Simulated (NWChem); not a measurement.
Species: C₂H₂I₂; SMILES I/C=C\I

```xyz
6

I     -1.9202     0.0000     0.2092
C     -0.6656     0.0000    -1.4484
C      0.6656     0.0000    -1.4484
I      1.9202     0.0000     0.2092
H     -1.2085     0.0000    -2.3979
H      1.2085     0.0000    -2.3979
```
Atoms are numbered in this order, from 1.

Computed with NWChem. Geometry: optimised at PBE0/def2-SVP. def2 effective core potentials on I; no spin-orbit coupling.

For level BHandHLYP/def2-SVP:

highest occupied level (eV): -7.79
orbital gap (eV): 7.63
dipole (D): 1.13

Question: Estimate the same quantities for level PBE/def2-SVP.

Answer: The highest occupied level (eV) is -5.81 and the orbital gap (eV) is 3.72. The dipole (D) is 0.94.
